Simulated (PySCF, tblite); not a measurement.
# C₆H₈O₂: a rotation path, then NMR shifts on frames

Aim: move C₆H₈O₂ (`O=COC1=CCCC1`) away from its starting geometry and see how NMR shifts follow the geometry.

Computed with tblite 0.8.0 and PySCF 2.14.0, with density-fitted response routines of our own, on a single molecule in the gas phase. Atoms count from 0, in the outputs and in this text.

### Step 1. The starting structure

16 atoms, charge 0, multiplicity 1; geometry from: GFN2-xTB.

Bonds of the start (Å): O0–C1 1.19, C1–O2 1.32, O2–C3 1.38, C3–C4 1.33, C4–C5 1.50, C5–C6 1.54, C6–C7 1.54, C7–C3 1.50, C1–H8 1.10, C4–H9 1.07, C5–H10 1.09, C5–H11 1.09, C6–H12 1.09, C6–H13 1.09, C7–H14 1.09, C7–H15 1.09.

### Step 2. A band between two rotamers with GFN2-xTB

What the job is given:

```
{"job": {"kind": "neb", "xc": "GFN2-xTB", "basis": "xTB", "atoms": [7, 3, 2, 1], "turn": 180}, "charge": 0, "multiplicity": 1}
O      2.741076    -1.650152     0.163806
C      2.561462    -1.084760    -0.873399
O      1.528712    -0.340423    -1.234577
C      0.452412    -0.111355    -0.397452
C      0.211018    -0.525458     0.839046
C     -1.123892    -0.035129     1.312411
C     -1.532875     1.014238     0.262073
C     -0.662555     0.722477    -0.968798
H      3.270593    -1.106408    -1.720490
H      0.841582    -1.147931     1.445176
H     -1.068518     0.385936     2.316586
H     -1.831497    -0.868280     1.344326
H     -2.595135     0.969076     0.031025
H     -1.312052     2.012800     0.639091
H     -0.285305     1.626904    -1.445366
H     -1.202625     0.147410    -1.724867
```

Level: GFN2-xTB climbing-image nudged elastic band, gas phase.

Started as:

```console
> OMP_NUM_THREADS=1 python probes_run.py task.json out
```

This one command runs all jobs of the session in turn.

Standard output:

```text
image   E - E0 / eV
  0       0.0000
  1       0.0088
  2       0.0352
  3       0.0698
  4       0.0886
  5       0.0765
  6       0.0502
  7       0.0356
  8       0.0337
```

The final band, with the dihedral C7–C3–O2–C1:

| image | dihedral (°) | energy (eV) | energy (kcal/mol) |
| --- | --- | --- | --- |
| 0 | -178 | 0.000 | 0.0 |
| 1 | -158 | 0.009 | 0.2 |
| 2 | -137 | 0.035 | 0.8 |
| 3 | -116 | 0.070 | 1.6 |
| 4 | -94 | 0.089 | 2.0 |
| 5 | -72 | 0.076 | 1.8 |
| 6 | -51 | 0.050 | 1.2 |
| 7 | -30 | 0.036 | 0.8 |
| 8 | -12 | 0.034 | 0.8 |

### Step 3. Shielding tensors: image 0, PBE0/pcSseg-1

What the job is given:

```
{"job": {"kind": "nmr", "xc": "PBE0", "basis": "pcSseg-1", "pop": false}, "charge": 0, "multiplicity": 1}
O      2.741100    -1.650200     0.163800
C      2.561500    -1.084800    -0.873400
O      1.528700    -0.340400    -1.234600
C      0.452400    -0.111400    -0.397500
C      0.211000    -0.525500     0.839000
C     -1.123900    -0.035100     1.312400
C     -1.532900     1.014200     0.262100
C     -0.662600     0.722500    -0.968800
H      3.270600    -1.106400    -1.720500
H      0.841600    -1.147900     1.445200
H     -1.068500     0.385900     2.316600
H     -1.831500    -0.868300     1.344300
H     -2.595100     0.969100     0.031000
H     -1.312100     2.012800     0.639100
H     -0.285300     1.626900    -1.445400
H     -1.202600     0.147400    -1.724900
```

Method: GIAO PBE0/pcSseg-1 NMR shielding, non-relativistic, gas phase.

Standard output:

```text
coarse grid: 13648 points
cycle   1  E = -383.1847850328  dE =  1.444e+00  |g| = 8.716e-01  |ddm| = 3.641e+00
cycle   2  E = -382.8188517729  dE =  3.659e-01  |g| = 1.634e+00  |ddm| = 1.570e+00
cycle   3  E = -383.3198389690  dE = -5.010e-01  |g| = 2.825e-01  |ddm| = 1.174e+00
cycle   4  E = -383.3340684964  dE = -1.423e-02  |g| = 8.150e-02  |ddm| = 2.386e-01
cycle   5  E = -383.3351025602  dE = -1.034e-03  |g| = 2.204e-02  |ddm| = 4.999e-02
cycle   6  E = -383.3351942270  dE = -9.167e-05  |g| = 7.811e-03  |ddm| = 1.917e-02
cycle   7  E = -383.3352076968  dE = -1.347e-05  |g| = 2.307e-03  |ddm| = 8.269e-03
cycle   8  E = -383.3352088659  dE = -1.169e-06  |g| = 5.913e-04  |ddm| = 2.219e-03
final grid: 132640 points
cycle   9  E = -383.4048433086  dE = -2.765e-05  |g| = 1.307e-02  |ddm| = 3.424e-02
cycle  10  E = -383.4048036527  dE =  3.966e-05  |g| = 1.966e-02  |ddm| = 2.111e-02
cycle  11  E = -383.4048761303  dE = -7.248e-05  |g| = 1.927e-03  |ddm| = 1.270e-02
cycle  12  E = -383.4048768016  dE = -6.712e-07  |g| = 4.415e-04  |ddm| = 1.383e-03
cycle  13  E = -383.4048768302  dE = -2.865e-08  |g| = 1.916e-04  |ddm| = 4.055e-04
cycle  14  E = -383.4048768374  dE = -7.229e-09  |g| = 4.891e-05  |ddm| = 1.781e-04
cycle  15  E = -383.4048768379  dE = -4.889e-10  |g| = 1.819e-05  |ddm| = 5.109e-05
converged SCF energy = -383.4048768379

GIAO shielding tensors (ppm)
atom      isotropic    diamagn.    paramagn.     s11        s22        s33       span
  0 O     -124.200     402.655    -526.855   -432.170   -227.415    286.985    719.155
  1 C       24.227     242.994    -218.767    -81.186     72.783     81.084    162.270
  2 O       87.936     400.888    -312.953   -107.662    134.379    237.091    344.753
  3 C       30.639     257.208    -226.570    -64.609     72.543     83.983    148.592
  4 C       65.759     257.775    -192.016    -22.630     73.061    146.847    169.477
  5 C      152.435     249.112     -96.676    129.115    155.752    172.439     43.325
  6 C      164.956     247.701     -82.745    144.681    174.618    175.570     30.889
  7 C      150.282     247.110     -96.828    120.356    157.913    172.578     52.221
  8 H       23.522      24.781      -1.259     18.596     23.822     28.149      9.553
  9 H       25.030      33.803      -8.773     20.656     26.460     27.973      7.317
 10 H       29.145      30.086      -0.941     24.846     27.035     35.554     10.707
 11 H       29.003      30.161      -1.158     24.905     26.993     35.110     10.205
 12 H       29.860      29.441       0.419     25.596     27.596     36.388     10.792
 13 H       29.827      30.195      -0.368     24.627     28.177     36.678     12.051
 14 H       29.247      30.185      -0.938     24.825     27.893     35.024     10.199
 15 H       28.932      30.081      -1.150     24.695     27.616     34.485      9.791
```

Wall time 25 s (1 thread of Intel Xeon Platinum 8488C, shared host); peak memory 0.8 GiB.

Shifts follow as δ = σ(reference) − σ, with reference shieldings (ppm) from runs at the same level and on the same kind of geometry: 1H TMS 31.72, 13C TMS 186.9, 17O H2O 336.1. The references are single molecules in the gas phase, so shifts against H2O, NH3, PH3, H3PO4 or CFCl3 are not on the usual liquid scales and can be off by tens of ppm. Each atom is listed at this fixed geometry, with no averaging over motion; a spectrum would average atoms that exchange fast.

| atoms | environment | σ (ppm) | δ (ppm) |
| --- | --- | --- | --- |
| C1 | ester carbonyl carbon | 24.2 | 162.7 |
| C3 | alkene carbon bearing oxygen | 30.6 | 156.3 |
| C4 | β carbon of an enol-ether or enamine type C=C | 65.8 | 121.2 |
| C7 | allylic sp3 CH2 | 150.3 | 36.6 |
| C5 | allylic sp3 CH2 | 152.4 | 34.5 |
| C6 | sp3 CH2 in a ring | 165.0 | 22.0 |
| H8 | hydrogen on an ester carbonyl carbon | 23.52 | 8.19 |
| H9 | hydrogen on a β carbon of an enol-ether or enamine type C=C | 25.03 | 6.69 |
| H15 | hydrogen on an allylic sp3 CH2 | 28.93 | 2.79 |
| H11 | hydrogen on an allylic sp3 CH2 | 29.00 | 2.71 |
| H10 | hydrogen on an allylic sp3 CH2 | 29.15 | 2.57 |
| H14 | hydrogen on an allylic sp3 CH2 | 29.25 | 2.47 |
| H13 | hydrogen on an sp3 CH2 in a ring | 29.83 | 1.89 |
| H12 | hydrogen on an sp3 CH2 in a ring | 29.86 | 1.86 |
| O0 | ester carbonyl oxygen | -124.2 | 460.3 |
| O2 | ester alkoxy oxygen | 87.9 | 248.1 |

Ring of atoms C3, C4, C5, C6, C7: NICS(0) -4.6, NICS(1) -2.8, NICS(1)zz -1.8 ppm (means of both faces).

### Step 4. Shielding tensors: image 2, PBE0/pcSseg-1

What the job is given:

```
{"job": {"kind": "nmr", "xc": "PBE0", "basis": "pcSseg-1", "pop": false}, "charge": 0, "multiplicity": 1}
O      2.211100    -2.183500    -0.390100
C      2.451700    -1.175400    -0.981500
O      1.741200    -0.057900    -1.003700
C      0.568700     0.050600    -0.271100
C      0.304800    -0.346200     0.964800
C     -1.103900    -0.000900     1.344100
C     -1.573700     0.944100     0.220700
C     -0.601200     0.712000    -0.943700
H      3.328900    -1.028100    -1.636600
H      0.968600    -0.865500     1.631300
H     -1.158100     0.469500     2.326400
H     -1.709100    -0.910400     1.382800
H     -2.605100     0.754500    -0.068500
H     -1.504000     1.978800     0.556500
H     -0.310500     1.632700    -1.448300
H     -1.017000     0.034800    -1.694600
```

Level: GIAO PBE0/pcSseg-1 NMR shielding, non-relativistic, gas phase.

Standard output:

```text
coarse grid: 13648 points
cycle   1  E = -383.1806980958  dE =  1.442e+00  |g| = 8.778e-01  |ddm| = 3.631e+00
cycle   2  E = -382.8087362821  dE =  3.720e-01  |g| = 1.648e+00  |ddm| = 1.539e+00
cycle   3  E = -383.3164233132  dE = -5.077e-01  |g| = 2.896e-01  |ddm| = 1.154e+00
cycle   4  E = -383.3314153900  dE = -1.499e-02  |g| = 8.381e-02  |ddm| = 2.412e-01
cycle   5  E = -383.3325089305  dE = -1.094e-03  |g| = 2.280e-02  |ddm| = 5.081e-02
cycle   6  E = -383.3326082866  dE = -9.936e-05  |g| = 8.036e-03  |ddm| = 1.987e-02
cycle   7  E = -383.3326225825  dE = -1.430e-05  |g| = 2.429e-03  |ddm| = 8.480e-03
cycle   8  E = -383.3326238657  dE = -1.283e-06  |g| = 6.220e-04  |ddm| = 2.257e-03
final grid: 132640 points
cycle   9  E = -383.4025793982  dE = -2.865e-05  |g| = 1.340e-02  |ddm| = 3.028e-02
cycle  10  E = -383.4025386901  dE =  4.071e-05  |g| = 2.007e-02  |ddm| = 2.120e-02
cycle  11  E = -383.4026137557  dE = -7.507e-05  |g| = 1.924e-03  |ddm| = 1.261e-02
cycle  12  E = -383.4026144235  dE = -6.678e-07  |g| = 4.842e-04  |ddm| = 1.397e-03
cycle  13  E = -383.4026144586  dE = -3.511e-08  |g| = 1.979e-04  |ddm| = 4.250e-04
cycle  14  E = -383.4026144665  dE = -7.837e-09  |g| = 4.778e-05  |ddm| = 1.815e-04
cycle  15  E = -383.4026144669  dE = -4.479e-10  |g| = 2.019e-05  |ddm| = 5.304e-05
converged SCF energy = -383.4026144669

GIAO shielding tensors (ppm)
atom      isotropic    diamagn.    paramagn.     s11        s22        s33       span
  0 O     -112.071     401.954    -514.024   -423.322   -214.443    301.553    724.876
  1 C       24.355     243.446    -219.091    -83.936     74.094     82.906    166.842
  2 O       87.439     401.913    -314.474    -84.392    129.404    217.306    301.698
  3 C       32.090     257.567    -225.477    -62.880     63.799     95.351    158.231
  4 C       63.145     257.084    -193.938    -33.416     74.564    148.287    181.703
  5 C      152.879     248.876     -95.997    130.543    155.761    172.335     41.792
  6 C      164.234     247.829     -83.595    142.974    174.428    175.300     32.327
  7 C      150.053     247.426     -97.372    121.182    156.401    172.577     51.395
  8 H       23.579      24.945      -1.366     19.132     23.715     27.891      8.758
  9 H       25.963      33.310      -7.347     23.232     25.837     28.820      5.587
 10 H       29.168      29.821      -0.653     24.883     26.988     35.633     10.751
 11 H       28.920      30.229      -1.309     24.881     26.877     35.001     10.120
 12 H       29.815      29.599       0.215     25.660     27.494     36.290     10.630
 13 H       29.760      30.089      -0.329     24.553     28.121     36.607     12.054
 14 H       29.222      30.241      -1.020     24.820     27.886     34.959     10.139
 15 H       29.045      30.692      -1.647     24.988     27.711     34.434      9.446
```

It took 24 s on 1 thread of Intel Xeon Platinum 8488C, shared host; peak memory 0.82 GiB.

Key values: δ C1 162.6, C3 154.8, C4 123.8, C7 36.9, H8 8.14, H9 5.75 ppm.

(Part 1 of 2 ends here.)
